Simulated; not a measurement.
# HgMo: one candidate structure

Where does HgMo go from the start given, CoSn type (P6/mmm, No. 191)?

Computed with an electronic-structure code (DFT PBE, scalar-relativistic, plane waves, PAW, unless a step's input says otherwise).

### 1 The system as given

The structure is hexagonal, space group P6/mmm (No. 191). Conventional cell: a = 5.463 Å, b = 5.463 Å, c = 4.408 Å, α = 90.00°, β = 90.00°, γ = 120.00°. Hg (site symmetry mmm) has 6 Mo at 2.71 to 2.73 Å and 4 Hg at 2.73 Å as nearest neighbours. Mo (site symmetry 6/mmm) is surrounded by 6 Hg at 2.73 Å. Around Mo (site symmetry -6m2) lie 6 Hg at 2.71 Å.

Structure file:

```cif
data_structure
_symmetry_space_group_name_H-M 'P 1'
_symmetry_Int_Tables_number 1
_cell_length_a 5.4634
_cell_length_b 5.4634
_cell_length_c 4.4080
_cell_angle_alpha 90.000
_cell_angle_beta 90.000
_cell_angle_gamma 120.000
_cell_volume 113.94
loop_
_atom_site_label
_atom_site_type_symbol
_atom_site_fract_x
_atom_site_fract_y
_atom_site_fract_z
_atom_site_occupancy
Hg1 Hg 0.50000 0.00000 0.00000 1
Hg2 Hg 0.50000 0.50000 0.00000 1
Hg3 Hg 0.00000 0.50000 0.00000 1
Mo1 Mo 0.00000 0.00000 0.00000 1
Mo2 Mo 0.33333 0.66667 0.50000 1
Mo3 Mo 0.66667 0.33333 0.50000 1
```

### 2 Probe: one point at the start

File input.yaml:

```yaml
crystal:
  lattice:
    - [5.4633780703, 0.0, 0.0]
    - [-2.7316890351, 4.7314241994, 0.0]
    - [0.0, 0.0, 4.4079527613]
  atoms:
    - { symbol: Hg, position: [0.5, 0.0, 0.0] }
    - { symbol: Hg, position: [0.5, 0.5, 0.0] }
    - { symbol: Hg, position: [0.0, 0.5, 0.0] }
    - { symbol: Mo, position: [0.0, 0.0, 0.0] }
    - { symbol: Mo, position: [0.3333333333, 0.6666666667, 0.5] }
    - { symbol: Mo, position: [0.6666666667, 0.3333333333, 0.5] }
basis:
  ecutwfc: 420
kpoints:
  mp_grid: { grid: [6, 6, 4] }
hamiltonian:
  xc: pbe
scf:
  occupations: { method: gaussian, width: 0.1 }
  lower_state_search: "off"
output:
  forces: true
  stress: true
  eigenvalues: true
```

Started as:

```
$ dft run input.yaml --threads 1 --pin off --max-ram 2560MiB --backend cpu --events-out ev --progress --plain --runs-dir out
```

The log of the run, shortened:

```text
Warning: RAYON_NUM_THREADS=1 ignored (pool sized by the plan → 1); use --threads N
[...]
Pseudopotentials: kind: paw
Pseudopotential: Hg, paw, valence charge 20, recommended cutoff 420 eV (normal), Hg.paw
Pseudopotential: Mo, paw, valence charge 14, recommended cutoff 420 eV (normal), Mo.paw
Functional definition: PBE
[...]
Crystal: 6 atoms, lattice volume = 113.944 Å³
Basis set: ecut = 420 eV, 2265 PW (Γ), exchange–correlation on 80×80×60 points (8 copies of the dense FFT grid, shifted against one another)
Bands: 62, of which v1, the nominal top of the filled ones, is band 51 counted from 1 (50 counted from 0)
Symmetry: 24 space group operations
Space group: P6/mmm (ITA 191), of the structure as read, at distance tolerance 4.8e-5 Å
[...]
SCF converged after 8 iterations
Free energy (F): -56298.429172 eV
[...]
E sigma→0 (E₀):  -56298.410824 eV
Entropy (-TS):   -0.036696 eV (-6.116 meV/atom)
Fermi energy:    18.184161 eV
[...]
--- Forces (eV/Å), atoms counted from 1 ---
  atom   1  Hg     0.00000000     0.00000000     0.00000000
  atom   2  Hg     0.00000000     0.00000000     0.00000000
  atom   3  Hg     0.00000000     0.00000000     0.00000000
  atom   4  Mo     0.00000000    -0.00000000     0.00000000
  atom   5  Mo     0.00000000    -0.00000000    -0.00000000
  atom   6  Mo    -0.00000000     0.00000000     0.00000000
[...]
--- Stress (GPa, compression-positive) ---
       19.932555      -0.000000       0.000000
       -0.000000      19.932555       0.000000
        0.000000       0.000000      21.825965
  P = ⅓ Tr σ = 20.5637 GPa (205.637 kbar)
--- Band table (eV; the first three rows and the last of 21) ---
[...]
```

Wall time 3.5 s (1 thread of Intel Xeon 6975P-C (Granite Rapids), shared host); peak memory 0.47 GiB.

Read-out: pressure 20.6 GPa, largest force 0.00 eV/Å, gap on this mesh none (metal). Stress or forces are large, so a loose relaxation on a coarse mesh comes first.

[end of part 1 of 3]
